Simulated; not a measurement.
# RbCu2Os: a trial structure relaxed

Where does this trial cell of RbCu2Os go when cell and atoms are let free?

Method: DFT PBE, scalar-relativistic, plane waves, PAW.

## Step 1: The starting structure

It takes space group P-6m2 (No. 187, hexagonal). Conventional cell: a = 3.704 Å, b = 3.704 Å, c = 10.632 Å, α = 90.00°, β = 90.00°, γ = 120.00°. Rb (site symmetry -6m2) is surrounded by 6 Rb at 3.70 Å and 6 Cu at 3.91 Å. Cu (site symmetry 3m) is surrounded by 3 Os at 2.95 Å. Os (site symmetry -6m2) has 6 Cu at 2.95 Å as nearest neighbours.

Structure file:

```xyz
4
Lattice="3.7037 0.0000 0.0000 -1.8518 3.2075 0.0000 0.0000 0.0000 10.6324" Properties=species:S:1:pos:R:3 pbc="T T T"
Rb    0.0000    2.1383    0.0000
Cu    0.0000    0.0000    7.3532
Cu    0.0000    0.0000    3.2792
Os    1.8518    1.0692    5.3162
```

The cell is invented: close-packed layers stacked ABAC|A (P-6m2, No. 187). Its size is a rough estimate.

## Step 2: A first look at the guess

Contents of input.yaml:

```yaml
crystal:
  lattice:
    - [3.70369458, 0.0, 0.0]
    - [-1.85184729, 3.20749359, 0.0]
    - [0.0, 0.0, 10.63236981]
  atoms:
    - { symbol: Rb, position: [0.33333333, 0.66666667, 0.0] }
    - { symbol: Cu, position: [0.0, 0.0, 0.69158777] }
    - { symbol: Cu, position: [0.0, 0.0, 0.30841223] }
    - { symbol: Os, position: [0.66666667, 0.33333333, 0.5] }
basis:
  ecutwfc: 420
kpoints:
  mp_grid: { grid: [6, 6, 2] }
hamiltonian:
  xc: pbe
scf:
  occupations: { method: gaussian, width: 0.1 }
  lower_state_search: "off"
output:
  forces: true
  stress: true
  eigenvalues: true
```

Started as:

```sh
> dft run input.yaml --threads 1 --pin off --max-ram 2560MiB --backend cpu --events-out ev --progress --plain --runs-dir out
```

Standard output, cut to the lines that bear on the results:

```text
Warning: RAYON_NUM_THREADS=1 ignored (pool sized by the plan → 1); use --threads N
[...]
Pseudopotentials: kind: paw
Pseudopotential: Rb, paw, valence charge 9, recommended cutoff 420 eV (normal), Rb.paw
Pseudopotential: Cu, paw, valence charge 19, recommended cutoff 420 eV (normal), Cu.paw
Pseudopotential: Os, paw, valence charge 16, recommended cutoff 420 eV (normal), Os.paw
Functional definition: PBE
[...]
Crystal: 4 atoms, lattice volume = 126.308 Å³
Basis set: ecut = 420 eV, 2483 PW (Γ), exchange–correlation on 50×50×144 points (8 copies of the dense FFT grid, shifted against one another)
Bands: 38, of which v1, the nominal top of the filled ones, is band 32 counted from 1 (31 counted from 0)
[...]
SCF converged after 9 iterations
Free energy (F): -27894.762077 eV
[...]
E sigma→0 (E₀):  -27894.744913 eV
Entropy (-TS):   -0.034328 eV (-8.582 meV/atom)
Fermi energy:    6.528665 eV
[...]
--- Forces (eV/Å), atoms counted from 1 ---
  atom   1  Rb    -0.00000000    -0.00000000     0.00000000
  atom   2  Cu     0.00000000     0.00000000    -1.75424194
  atom   3  Cu     0.00000000     0.00000000     1.75424194
  atom   4  Os     0.00000000     0.00000000     0.00000000
[...]
--- Stress (GPa, compression-positive) ---
      -11.240720       0.000000       0.000000
        0.000000     -11.240720       0.000000
        0.000000       0.000000     -13.377932
  P = ⅓ Tr σ = -11.9531 GPa (-119.531 kbar)
--- Band table (eV; the first three rows and the last of 14) ---
[...]
```

Run time: 5 s. Hardware: 1 thread of Arm Neoverse V2, shared host; peak memory 0.36 GiB.

The probe gives pressure -12.0 GPa, largest force 1.75 eV/Å, gap on this mesh none (metal). A cheap, loose relaxation comes first.

(Part 1 of 3 ends here.)
